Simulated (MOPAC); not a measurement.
# PM6-D3H4 run of C4H10Sn (SMILES C[CH2][Sn][CH2]C)

What is the adiabatic ionisation energy of C4H10Sn at PM6-D3H4? 

The calculation is run with MOPAC 23.2.5.

5 further runs of the same task are left out: 1 that didn't finish, 4 set aside as unsound or not needed.

## 1. The molecule

C4H10Sn has 15 atoms, charge 0, and is taken as a singlet. As SMILES, `C[CH2][Sn][CH2]C`. All atoms were displaced at random from a relaxed shape. The run starts from this shape.

Bond lengths: C1–C2 1.535 Å, C2–Sn3 2.200 Å, Sn3–C4 2.219 Å, C4–C5 1.528 Å, C1–H6 1.097 Å, C1–H7 1.093 Å, C1–H8 1.108 Å, C2–H9 1.102 Å, C2–H10 1.094 Å, C4–H11 1.064 Å, C4–H12 1.118 Å, C5–H13 1.107 Å, C5–H14 1.114 Å, C5–H15 1.069 Å. Some angles: C1–C2–Sn3 113.2°, C2–Sn3–C4 95.1°, Sn3–C4–C5 114.0°, C1–C2–H9 109.9°, C1–C2–H10 109.2°, Sn3–C2–H9 107.8°, Sn3–C2–H10 108.5°, C2–C1–H6 112.1°, C2–C1–H7 111.4°, C2–C1–H8 111.2°.

## 2. A structure relaxation at PM6-D3H4

input.mop

```
DISP PRECISE CYCLES=300 GRADIENTS GNORM=0.02 PM6-D3H4 AUX(PRECISION=6) T=10M THREADS=1
C4H10Sn

C     -0.532389     0.476745     1.814889
C      0.928045     0.489658     1.343907
Sn     1.516128    -1.353303     0.296514
C     -0.078931    -1.223011    -1.241081
C     -0.180745     0.143578    -1.916646
H     -0.740625    -0.363076     2.489409
H     -0.786204     1.394377     2.351678
H     -1.229048     0.392089     0.957772
H      1.599198     0.614638     2.208455
H      1.081608     1.337331     0.669235
H      0.052597    -2.019108    -1.935376
H     -1.026829    -1.430563    -0.685798
H      0.747376     0.386396    -2.468863
H     -0.985436     0.156728    -2.686737
H     -0.364605     0.959025    -1.250269
```

Command:

```bash
mopac input.mop
```

input.out:

```text
MOPAC v23.2.5
PM6-D3H4 CALCULATION RESULTS
[...]
 *  GNORM      - EXIT WHEN GRADIENT NORM DROPS BELOW 0.020
[...]
           Empirical Formula: C4 H10 Sn  =    15 atoms
      MOLECULAR POINT GROUP   :   C1
[...]
 CYCLE:     1 TIME:   0.016 TIME LEFT: 10.00M  GRAD.:    66.492 HEAT:  37.98033
[...]
 CYCLE:    79 TIME:   0.004 TIME LEFT:  9.99M  GRAD.:     0.013 HEAT:  34.60646
[...]
     SCF FIELD WAS ACHIEVED
[...]
                              SUM =         34.60646 KCAL/MOL = FINAL HEAT OF FORMATION
          TOTAL ENERGY            =       -699.01813 EV
          ELECTRONIC ENERGY       =      -2839.05036 EV
          CORE-CORE REPULSION     =       2140.03222 EV
          COSMO AREA              =        151.08 SQUARE ANGSTROMS
          COSMO VOLUME            =        153.24 CUBIC ANGSTROMS
          GRADIENT NORM           =          0.01279          =       0.00330 PER ATOM
          IONIZATION POTENTIAL    =          7.688834 EV
          HOMO LUMO ENERGIES (EV) =         -7.689 -0.642
          NO. OF FILLED LEVELS    =         15
          MOLECULAR WEIGHT        =        176.8130         POINT GROUP:  C2
[...]
                             CARTESIAN COORDINATES
   1    C       -0.500339384     0.441790577     1.927105437
   2    C        0.921172469     0.513395644     1.404006677
   3   Sn        1.459368937    -1.288582338     0.268822589
   4    C       -0.119155271    -1.229531439    -1.257657970
   5    C       -0.106544841     0.076097487    -2.028689439
   6    H       -0.637789601    -0.450625712     2.576941062
   7    H       -0.721503683     1.352603416     2.533114929
   8    H       -1.228649504     0.397228864     1.086480539
   9    H        1.642992483     0.587976315     2.235006090
  10    H        1.050353162     1.365147600     0.714423878
  11    H        0.062792541    -2.085212546    -1.929893074
  12    H       -1.073854873    -1.367245652    -0.721547809
  13    H        0.879500520     0.236587459    -2.518073052
[...]
              NET ATOMIC CHARGES AND DIPOLE CONTRIBUTIONS
  ATOM NO.   TYPE          CHARGE      No. of ELECS.   s-Pop       p-Pop
    1          C          -0.404534        4.4045     1.08087     3.32366
    2          C          -0.539676        4.5397     1.11219     3.42748
    3         Sn           0.505709        3.4943     1.82186     1.67243
    4          C          -0.539711        4.5397     1.11220     3.42752
    5          C          -0.404457        4.4045     1.08088     3.32358
    6          H           0.129589        0.8704     0.87041
    7          H           0.136750        0.8633     0.86325
    8          H           0.138005        0.8620     0.86200
    9          H           0.145072        0.8549     0.85493
   10          H           0.141963        0.8580     0.85804
   11          H           0.145095        0.8549     0.85490
   12          H           0.141946        0.8581     0.85805
[...]
 DIPOLE           X         Y         Z       TOTAL
 POINT-CHG.     1.880    -1.654     0.348     2.529
 HYBRID        -2.494     2.192    -0.461     3.352
 SUM           -0.613     0.538    -0.112     0.823
[...]
 * JOB ENDED NORMALLY *
[...]
```

It took 0.48 s on 1 thread of AMD EPYC 7R43 (Zen 3), shared host.

Step by step:

| step | energy from the first frame kept (eV) | largest force (eV/Å) |
| --- | --- | --- |
| 0 | 0.0000 | 1.2483 |
| 4 | -0.1105 | 0.4355 |
| 8 | -0.1293 | 0.1613 |
| 12 | -0.1381 | 0.1531 |
| 16 | -0.1425 | 0.0394 |
| 20 | -0.1438 | 0.0332 |
| 24 | -0.1445 | 0.0252 |
| 28 | -0.1447 | 0.0151 |
| 32 | -0.1451 | 0.0232 |
| 36 | -0.1458 | 0.0144 |
| 40 | -0.1459 | 0.0060 |
| 44 | -0.1460 | 0.0084 |
| 48 | -0.1460 | 0.0065 |
| 52 | -0.1461 | 0.0067 |
| 56 | -0.1462 | 0.0143 |
| 60 | -0.1462 | 0.0035 |
| 64 | -0.1462 | 0.0035 |
| 68 | -0.1463 | 0.0055 |
| 72 | -0.1463 | 0.0010 |
| 76 | -0.1463 | 0.0005 |
| 78 | -0.1463 | 0.0003 |

After the run. Bond lengths: C1–C2 1.516 Å, C2–Sn3 2.197 Å, Sn3–C4 2.197 Å, C4–C5 1.516 Å, C1–H6 1.112 Å, C1–H7 1.116 Å, C1–H8 1.113 Å, C2–H9 1.103 Å, C2–H10 1.103 Å, C4–H11 1.103 Å, C4–H12 1.104 Å, C5–H13 1.112 Å, C5–H14 1.116 Å, C5–H15 1.113 Å. Some angles: C1–C2–Sn3 111.7°, C2–Sn3–C4 99.3°, Sn3–C4–C5 111.7°, C1–C2–H9 110.9°, C1–C2–H10 111.2°, Sn3–C2–H9 106.5°, Sn3–C2–H10 106.4°, C2–C1–H6 110.8°, C2–C1–H7 109.5°, C2–C1–H8 110.8°.

## 3. The doublet cation: a geometry optimisation at PM6-D3H4

job.mop

```
DISP UHF DOUBLET CYCLES=300 CHARGE=1 GNORM=0.05 PM6-D3H4 THREADS=1 AUX(PRECISION=6)
C4H10Sn, PM6-D3H4

C     -0.500339 +1     0.441791 +1     1.927105 +1
C      0.921172 +1     0.513396 +1     1.404007 +1
Sn     1.459369 +1    -1.288582 +1     0.268823 +1
C     -0.119155 +1    -1.229531 +1    -1.257658 +1
C     -0.106545 +1     0.076097 +1    -2.028689 +1
H     -0.637790 +1    -0.450626 +1     2.576941 +1
H     -0.721504 +1     1.352603 +1     2.533115 +1
H     -1.228650 +1     0.397229 +1     1.086481 +1
H      1.642992 +1     0.587976 +1     2.235006 +1
H      1.050353 +1     1.365148 +1     0.714424 +1
H      0.062793 +1    -2.085213 +1    -1.929893 +1
H     -1.073855 +1    -1.367246 +1    -0.721548 +1
H      0.879501 +1     0.236587 +1    -2.518073 +1
H     -0.890355 +1     0.048428 +1    -2.822796 +1
H     -0.323722 +1     0.934798 +1    -1.354493 +1
```

Command:

```bash
mopac job.mop
```

job.out, cut to the lines that bear on the results:

```text
MOPAC v23.2.5
PM6-D3H4 CALCULATION RESULTS
[...]
 *  GNORM      - EXIT WHEN GRADIENT NORM DROPS BELOW 0.050
[...]
           Empirical Formula: C4 H10 Sn  =    15 atoms
      MOLECULAR POINT GROUP   :   C2
[...]
 CYCLE:     1 TIME:   0.012 TIME LEFT:  2.00D  GRAD.:    50.254 HEAT:  208.4182
[...]
 CYCLE:    84 TIME:   0.008 TIME LEFT:  2.00D  GRAD.:     0.050 HEAT:  202.7336
[...]
     SCF FIELD WAS ACHIEVED
[...]
                              SUM =        202.73358 KCAL/MOL = FINAL HEAT OF FORMATION
          TOTAL ENERGY            =       -691.72980 EV
          ELECTRONIC ENERGY       =      -2792.27361 EV
          CORE-CORE REPULSION     =       2100.54381 EV
          COSMO AREA              =        151.31 SQUARE ANGSTROMS
          COSMO VOLUME            =        151.81 CUBIC ANGSTROMS
          GRADIENT NORM           =          0.04995          =       0.01290 PER ATOM
          IONIZATION POTENTIAL    =         12.840084 EV
          ALPHA SOMO LUMO (EV)    =        -12.840 -5.682
          BETA  SOMO LUMO (EV)    =        -14.371 -6.787
          NO. OF ALPHA ELECTRONS  =         15
          NO. OF BETA  ELECTRONS  =         14
          MOLECULAR WEIGHT        =        176.8130         POINT GROUP:  C2
[...]
                             CARTESIAN COORDINATES
[...]
              NET ATOMIC CHARGES AND DIPOLE CONTRIBUTIONS
  ATOM NO.   TYPE          CHARGE      No. of ELECS.   s-Pop       p-Pop
    1          C          -0.434017        4.4340     1.08453     3.34948
    2          C          -0.545047        4.5450     1.12857     3.41648
    3         Sn           1.195942        2.8041     1.55221     1.25185
    4          C          -0.544977        4.5450     1.12852     3.41646
    5          C          -0.434059        4.4341     1.08449     3.34957
    6          H           0.156293        0.8437     0.84371
    7          H           0.192628        0.8074     0.80737
    8          H           0.154083        0.8459     0.84592
    9          H           0.191347        0.8087     0.80865
   10          H           0.186754        0.8132     0.81325
   11          H           0.191333        0.8087     0.80867
   12          H           0.186654        0.8133     0.81335
[...]
                    (S**2)  =    0.756025
[...]
 * JOB ENDED NORMALLY *
[...]
```

Run time: 0.5 s. Hardware: 1 thread of AMD EPYC 7R43 (Zen 3), shared host.

Steps, from the record of the run:

```csv
step,energy from the first frame kept (eV),largest force (eV/Å)
0,0.0000,1.5540
4,-0.1387,0.5257
8,-0.1793,0.4247
12,-0.2053,0.2083
16,-0.2286,0.1278
20,-0.2364,0.1307
24,-0.2417,0.0467
28,-0.2424,0.0223
32,-0.2430,0.0264
36,-0.2436,0.0285
40,-0.2440,0.0278
44,-0.2444,0.0161
48,-0.2446,0.0078
52,-0.2447,0.0088
56,-0.2453,0.0192
60,-0.2461,0.0135
64,-0.2462,0.0098
68,-0.2462,0.0072
72,-0.2463,0.0094
76,-0.2465,0.0117
80,-0.2465,0.0014
83,-0.2465,0.0009
```

After the run. Bond lengths: C1–C2 1.514 Å, C2–Sn3 2.149 Å, Sn3–C4 2.149 Å, C4–C5 1.514 Å, C1–H6 1.114 Å, C1–H7 1.127 Å, C1–H8 1.114 Å, C2–H9 1.111 Å, C2–H10 1.114 Å, C4–H11 1.111 Å, C4–H12 1.114 Å, C5–H13 1.114 Å, C5–H14 1.127 Å, C5–H15 1.114 Å. Some angles: C1–C2–Sn3 108.6°, C2–Sn3–C4 118.9°, Sn3–C4–C5 108.6°, C1–C2–H9 110.9°, C1–C2–H10 111.3°, Sn3–C2–H9 110.3°, Sn3–C2–H10 107.0°, C2–C1–H6 112.2°, C2–C1–H7 108.3°, C2–C1–H8 112.6°.

## 4. Results

At PM6-D3H4:

```
                                                               quantity           value
                               run 1, PM6-D3H4: total energy at the end    -25.68844 Eh
                                         run 1, PM6-D3H4: dipole moment          0.82 D
                                           run 1, PM6-D3H4: HOMO energy        -7.69 eV
                                           run 1, PM6-D3H4: LUMO energy        -0.64 eV
                                         run 1, PM6-D3H4: HOMO–LUMO gap         7.05 eV
                                     run 1, PM6-D3H4: dispersion energy    -5.38 kJ/mol
                                     run 1, PM6-D3H4: heat of formation   34.6 kcal/mol
                                doublet cation: total energy at the end    -25.42060 Eh
                             doublet cation: HOMO energy (over α and β)       -12.84 eV
                             doublet cation: LUMO energy (over α and β)        -6.79 eV
                                      doublet cation: dispersion energy    -4.86 kJ/mol
                                      doublet cation: heat of formation  202.7 kcal/mol
                                                   doublet cation: ⟨S²⟩           0.756
adiabatic ionisation energy (to the doublet cation, no zero-point term)        7.291 eV
```

What this shows: The adiabatic ionisation energy (to the doublet cation, no zero-point term) is 7.29 eV (168 kcal/mol). The optimisation (run 1, PM6-D3H4) took 78 steps and changed the energy by -0.146 eV. The optimisation (doublet cation) took 83 steps and changed the energy by -0.247 eV.
